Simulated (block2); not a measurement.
**LiBr (SMILES [Li][Br]): DMRG/STO-6G**

Aim: the vertical ionisation energy of LiBr at DMRG/STO-6G, from 2 runs. The job is set up through a Python script.

The results are computed with block2 0.5.4.

4 further runs of the same task are left out: 4 set aside as unsound or not needed.

### 1 The structure to begin with

LiBr: 2 atoms, total charge 0, spin state singlet. As SMILES, `[Li][Br]`. Geometry: relaxed at PBE0-D4/def2-TZVP.

Bond lengths: Li1–Br2 2.172 Å.

### 2 The energy at DMRG/STO-6G

File run_dmrg.py:

```python
import numpy as np
from pyscf import cc, dft, gto, mcscf, mp, scf
from pyblock2._pyscf.ao2mo import integrals as itg
from pyblock2.driver.core import DMRGDriver, SymmetryTypes

mol = gto.M(atom="""
Li    -0.910300     0.277700    -0.476100
Br     0.939700    -0.337900     0.480100
""", basis="sto-6g", verbose=4)
print("nao = %d" % (mol.nao))
mf = scf.RHF(mol)
mf.conv_tol = 1e-10
mf.max_cycle = 200
mf.kernel()
if not mf.converged:
    mf = mf.newton().run(mf.mo_coeff, mf.mo_occ)
print("reference energy = %.10f" % (mf.e_tot))
# MP2, CCSD and CCSD(T) with the same frozen core
ref = mf
pt = mp.MP2(ref, frozen=9).run()
mycc = cc.CCSD(ref, frozen=9)
mycc.max_cycle = 150
mycc.kernel()
print(f"E(MP2) = {pt.e_tot:.10f}")
if mycc.converged:
    print("E(CCSD) = %.10f" % (mycc.e_tot))
    print(f"CCSD(T) total energy = {mycc.e_tot + mycc.ccsd_t():.10f}")
    print("T1 diagnostic = %.4f" % (mycc.get_t1_diagnostic()))
# a few density functionals on the same geometry and basis
ks = dft.RKS(mol, xc="pbe0").set(conv_tol=1e-9, verbose=3).run()
if ks.converged:
    print("E(PBE0) = %.8f" % (ks.e_tot))
ks = dft.RKS(mol, xc="wb97x").set(conv_tol=1e-9, verbose=3).run()
if ks.converged:
    print("E(wB97X) = %.8f" % (ks.e_tot))
ks = dft.RKS(mol, xc="hse06").set(conv_tol=1e-9, verbose=3).run()
if ks.converged:
    print(f"E(HSE06) = {ks.e_tot:.8f}")
# natural orbitals of MP2 give a compact matrix product state
occ_no, mo = mcscf.addons.make_natural_orbitals(mp.MP2(mf, frozen=9).run())
mf.mo_coeff = mo
ncas, n_elec, spin, ecore, h1e, g2e, orb_sym = itg.get_rhf_integrals(mf, ncore=9, ncas=14, pg_symm=False, g2e_symm=1)
dmrg = DMRGDriver(scratch="./tmp", symm_type=SymmetryTypes.SU2, stack_mem=1500 << 20, n_threads=1)
# order the orbitals along the chain
idx = dmrg.orbital_reordering(h1e, g2e, method="fiedler")
print("orbital order:", idx.tolist())
h1e = h1e[np.ix_(idx, idx)]
g2e = g2e[np.ix_(idx, idx, idx, idx)]
orb_sym = np.array(orb_sym)[idx]
dmrg.initialize_system(n_sites=ncas, n_elec=n_elec, spin=spin, orb_sym=orb_sym)
mpo = dmrg.get_qc_mpo(h1e=h1e, g2e=g2e, ecore=ecore, iprint=0)
occs = np.array([1.9] * 10 + [0.1] * 4)[idx]
psi = dmrg.get_random_mps(tag="GS", bond_dim=50, nroots=1, occs=occs)
bond_dims = [50] * 3 + [75] * 2 + [100] * 3
noises = [0.0001] * 3 + [0.0001] * 2 + [1e-05] * 3 + [0]
thrds = [1e-09] * 8
e = dmrg.dmrg(mpo, psi, n_sweeps=14, tol=1e-07, bond_dims=bond_dims, noises=noises, thrds=thrds, iprint=1)
ms, dws, es = dmrg.get_dmrg_results()
print("discarded weight = %.3e" % (dws[-1]))
print("final energy = %.10f" % (e))
dm1 = dmrg.get_1pdm(psi)
print("natural occupations =", np.round(np.linalg.eigvalsh(dm1)[::-1], 5).tolist())
c_act = mf.mo_coeff[:, 9:23][:, idx]
dm_ao = c_act @ dm1 @ c_act.T + 2 * mf.mo_coeff[:, :9] @ mf.mo_coeff[:, :9].T
print("dipole moment (debye) =", np.round(scf.hf.dip_moment(mol, dm_ao, verbose=0), 4).tolist())
print("largest bipartite entropy = %.4f" % (max(dmrg.get_bipartite_entanglement(psi))))
csf, coef = dmrg.get_csf_coefficients(psi, cutoff=0.08, iprint=1)
print("c0^2 = %.4f" % (np.max(np.abs(coef)) ** 2))
# exact diagonalisation in the same space
ci = mcscf.CASCI(mf, 14, (10, 10))
ci.fix_spin_(ss=0)
ci.fcisolver.conv_tol = 1e-10
ci.fcisolver.max_cycle = 200
ci.kernel()
print("FCI energy = %.10f" % (ci.e_tot))
```

Run with:

```console
$ python run_dmrg.py
```

The log of the run:

```text
[INPUT] verbose = 4
[INPUT] num. atoms = 2
[INPUT] num. electrons = 38
[INPUT] charge = 0
[INPUT] spin (= nelec alpha-beta = 2S) = 0
[INPUT] symmetry False subgroup None
[INPUT] Mole.unit = angstrom
[INPUT] Symbol           X                Y                Z      unit          X                Y                Z       unit  Magmom
[INPUT]  1 Li    -0.910300000000   0.277700000000  -0.476100000000 AA   -1.720217691192   0.524776944792  -0.899698607905 Bohr   0.0
[INPUT]  2 Br     0.939700000000  -0.337900000000   0.480100000000 AA    1.775775639254  -0.638538457491   0.907257512404 Bohr   0.0

nuclear repulsion = 25.5866589896892
number of shells = 11
number of NR pGTOs = 138
number of NR cGTOs = 23
basis = sto-6g
ecp = {}
CPU time:         0.56
nao = 23

[... 40 lines left out ...]
reference energy = -2567.1398936464
[... 33 lines left out ...]
CCSD converged
[... 15 lines left out ...]
converged SCF energy = -2568.36189336674
[... 21 lines left out ...]
converged SCF energy = -2568.35372938701
[... 40 lines left out ...]
final energy = -2567.1621150288
[... 6 lines left out ...]
Sum of weights of included CSF =    0.964451233641540
[... 1 line left out ...]
CSF          0 20000222222222  =   -0.982064780776472
c0^2 = 0.9645

******** <class 'pyscf.mcscf.casci.CASCI'> ********
CAS (10e+10e, 14o), ncore = 9, nvir = 0
natorb = False
canonicalization = True
sorting_mo_energy = False
max_memory 1800 MB (current use 330 MB)
******** <class 'pyscf.fci.addons.SpinPenaltyFCISolver'> ********
max. cycles = 200
conv_tol = 1e-10
davidson only = True
linear dependence = 1e-12
level shift = 0.001
max iter space = 12
max_memory 1800 MB
nroots = 1
pspace_size = 400
spin = None
Density matrix diagonal elements [1.99999955e+00 1.99999955e+00 1.99999841e+00 1.99999841e+00
 1.99999740e+00 1.99988835e+00 1.99940271e+00 1.98015594e+00
 1.97750977e+00 1.97750977e+00 2.24469942e-02 2.24469942e-02
 1.98522384e-02 7.93925064e-04]
CASCI converged
CASCI E = -2567.16211504685  E(CI) = -170.304597697862  S^2 = 0.0000000
FCI energy = -2567.1621150469
```

Run time: 67 s. Hardware: 1 thread of Arm Neoverse V1, shared host; peak memory 0.48 GiB.

### 3 The doublet cation: a single-point energy at DMRG/STO-6G

File block2_dmrg.py:

```python
import numpy as np
from pyscf import cc, dft, gto, mcscf, mp, scf
from pyblock2._pyscf.ao2mo import integrals as itg
from pyblock2.driver.core import DMRGDriver, SymmetryTypes

mol = gto.M(atom=[
    ("Li", (-0.910300, 0.277700, -0.476100)),
    ("Br", (0.939700, -0.337900, 0.480100)),
], basis="sto-6g", charge=1, spin=1, verbose=3)
print("nao                      = %d" % (mol.nao))
mf = scf.ROHF(mol)
mf.conv_tol = 1e-10
mf.max_cycle = 200
mf.kernel()
if not mf.converged:
    mf = mf.newton().run(mf.mo_coeff, mf.mo_occ)
print("reference energy         = %.10f" % (mf.e_tot))
ref = scf.UHF(mol).run(mf.make_rdm1(), conv_tol=1e-10)
pt = mp.MP2(ref, frozen=9).run()
mycc = cc.CCSD(ref, frozen=9)
mycc.max_cycle = 150
mycc.kernel()
print(f"MP2 total energy         = {pt.e_tot:.10f}")
if mycc.converged:
    print(f"E(CCSD)                  = {mycc.e_tot:.10f}")
    print("E(CCSD(T))               = %.10f" % (mycc.e_tot + mycc.ccsd_t()))
ks = dft.UKS(mol, xc="pbe0").set(conv_tol=1e-9, verbose=3).run(mf.make_rdm1())
if ks.converged:
    print(f"E(PBE0)                  = {ks.e_tot:.8f}")
ks = dft.UKS(mol, xc="wb97x").set(conv_tol=1e-9, verbose=3).run(mf.make_rdm1())
if ks.converged:
    print("E(wB97X)                 = %.8f" % (ks.e_tot))
ks = dft.UKS(mol, xc="hse06").set(conv_tol=1e-9, verbose=3).run(mf.make_rdm1())
if ks.converged:
    print(f"E(HSE06)                 = {ks.e_tot:.8f}")
occ_no, mo = mcscf.addons.make_natural_orbitals(mp.MP2(mf.to_uhf(), frozen=9).run())
mf.mo_coeff = mo
ncas, n_elec, spin, ecore, h1e, g2e, orb_sym = itg.get_rhf_integrals(mf, ncore=9, ncas=14, pg_symm=False, g2e_symm=1)
driver = DMRGDriver(scratch="./tmp", symm_type=SymmetryTypes.SU2, stack_mem=1500 << 20, n_threads=1)
idx = driver.orbital_reordering(h1e, g2e, method="fiedler")
print("orbital order:", idx.tolist())
h1e = h1e[np.ix_(idx, idx)]
g2e = g2e[np.ix_(idx, idx, idx, idx)]
orb_sym = np.array(orb_sym)[idx]
driver.initialize_system(n_sites=ncas, n_elec=n_elec, spin=spin, orb_sym=orb_sym)
mpo = driver.get_qc_mpo(h1e=h1e, g2e=g2e, ecore=ecore, iprint=0)
occs = np.array([1.7] * 9 + [1.0] * 1 + [0.3] * 4)[idx]
ket = driver.get_random_mps(tag="GS", bond_dim=150, nroots=1, occs=occs)
bond_dims = [150] * 2 + [200] * 3
noises = [0.0001] * 2 + [1e-05] * 3 + [0]
thrds = [1e-09] * 5
e = driver.dmrg(mpo, ket, n_sweeps=11, tol=1e-06, bond_dims=bond_dims, noises=noises, thrds=thrds, iprint=1)
ms, dws, es = driver.get_dmrg_results()
print("DW                       = %.3e" % (dws[-1]))
print("final energy             = %.10f" % (e))
dm1 = driver.get_1pdm(ket)
print("natural occupations      =", np.round(np.linalg.eigvalsh(dm1)[::-1], 5).tolist())
c_act = mf.mo_coeff[:, 9:23][:, idx]
dm_ao = c_act @ dm1 @ c_act.T + 2 * mf.mo_coeff[:, :9] @ mf.mo_coeff[:, :9].T
print("dipole moment (debye)    =", np.round(scf.hf.dip_moment(mol, dm_ao, verbose=0), 4).tolist())
print("max block entropy        = %.4f" % (max(driver.get_bipartite_entanglement(ket))))
csf, coef = driver.get_csf_coefficients(ket, cutoff=0.08, iprint=1)
print("c0^2                     = %.4f" % (np.max(np.abs(coef)) ** 2))
ci = mcscf.CASCI(mf, 14, (10, 9))
ci.fix_spin_(ss=0.75)
ci.fcisolver.conv_tol = 1e-10
ci.fcisolver.max_cycle = 200
ci.kernel()
print(f"exact diagonalisation    = {ci.e_tot:.10f}")
```

Run with:

```console
$ python block2_dmrg.py
```

The log of the run:

```text
nao                      = 23
converged SCF energy = -2566.89593805922
reference energy         = -2566.8959380592
converged SCF energy = -2566.89625728024  <S^2> = 0.75127632  2S+1 = 2.0012759
E(UMP2) = -2566.90068316657  E_corr = -0.00442588632768263
E(SCS-UMP2) = -2566.90093249042  E_corr = -0.00467521017810833
E(UCCSD) = -2566.902041671083  E_corr = -0.005784390841499055
MP2 total energy         = -2566.9006831666
E(CCSD)                  = -2566.9020416711
UCCSD(T) correction = -0.000176256666483987
E(CCSD(T))               = -2566.9022179277
converged SCF energy = -2568.06840800765  <S^2> = 0.75045799  2S+1 = 2.0004579
E(PBE0)                  = -2568.06840801
converged SCF energy = -2568.38713902492  <S^2> = 0.75060441  2S+1 = 2.0006043
E(wB97X)                 = -2568.38713902
converged SCF energy = -2568.0602346529  <S^2> = 0.75046674  2S+1 = 2.0004667
E(HSE06)                 = -2568.06023465
E(UMP2) = -2566.90040383059  E_corr = -0.00446577137108119
E(SCS-UMP2) = -2566.90065216556  E_corr = -0.00471410633123265
orbital order: [5, 13, 12, 11, 10, 8, 6, 7, 9, 3, 1, 4, 0, 2]

Sweep =    0 | Direction =  forward | Bond dimension =  150 | Noise =  1.00e-04 | Dav threshold =  1.00e-09
Time elapsed =     11.296 | E =   -2566.9022217118 | DW = 2.42053e-09

Sweep =    1 | Direction = backward | Bond dimension =  150 | Noise =  1.00e-04 | Dav threshold =  1.00e-09
Time elapsed =     17.509 | E =   -2566.9022419081 | DE = -2.02e-05 | DW = 4.05204e-09

Sweep =    2 | Direction =  forward | Bond dimension =  200 | Noise =  1.00e-05 | Dav threshold =  1.00e-09
Time elapsed =     24.077 | E =   -2566.9022426919 | DE = -7.84e-07 | DW = 7.37195e-10

Sweep =    3 | Direction = backward | Bond dimension =  200 | Noise =  1.00e-05 | Dav threshold =  1.00e-09
Time elapsed =     30.849 | E =   -2566.9022426944 | DE = -2.48e-09 | DW = 2.12864e-10

Sweep =    4 | Direction =  forward | Bond dimension =  200 | Noise =  1.00e-05 | Dav threshold =  1.00e-09
Time elapsed =     37.716 | E =   -2566.9022426946 | DE = -1.69e-10 | DW = 7.49473e-10

Sweep =    5 | Direction = backward | Bond dimension =  200 | Noise =  0.00e+00 | Dav threshold =  1.00e-07
Time elapsed =     42.440 | E =   -2566.9022426925 | DE = 2.04e-09 | DW = 1.66045e-15

DW                       = 1.660e-15
final energy             = -2566.9022426925
natural occupations      = [2.0, 2.0, 2.0, 2.0, 2.0, 1.99991, 1.99885, 1.99657, 1.99387, 0.99981, 0.00622, 0.00322, 0.00151, 7e-05]
dipole moment (debye)    = [-2.255, 0.6293, -1.1925]
max block entropy        = 0.0588
DTRIE T =      0.002
Number of CSF =          1 (cutoff =      0.08)
Sum of weights of included CSF =    0.992069665280436

CSF          0 20000222-22222  =    0.996026940037485
c0^2                     = 0.9921
CASCI E = -2566.90224272151  E(CI) = -170.027164775635  S^2 = 0.7500000
exact diagonalisation    = -2566.9022427215
```

It took 1.9 min on 1 thread of Arm Neoverse V1, shared host; peak memory 0.67 GiB.

### 4 Results

Level: DMRG/STO-6G, 9 core orbitals frozen.

| quantity | value |
| --- | --- |
| run 1, DMRG/STO-6G: total energy | -2567.16212 Eh |
| run 1, DMRG/STO-6G: dipole moment (of the density that the program reports) | 3.61 D |
| run 1, DMRG/STO-6G: T1 diagnostic of the CCSD step | 0.015 |
| doublet cation: total energy | -2566.90224 Eh |
| vertical ionisation energy (to the doublet cation) | 7.071 eV |

In words: The vertical ionisation energy comes to 7.07 eV (163 kcal/mol). In a minimal basis such a difference can be off by several eV, whatever the method.
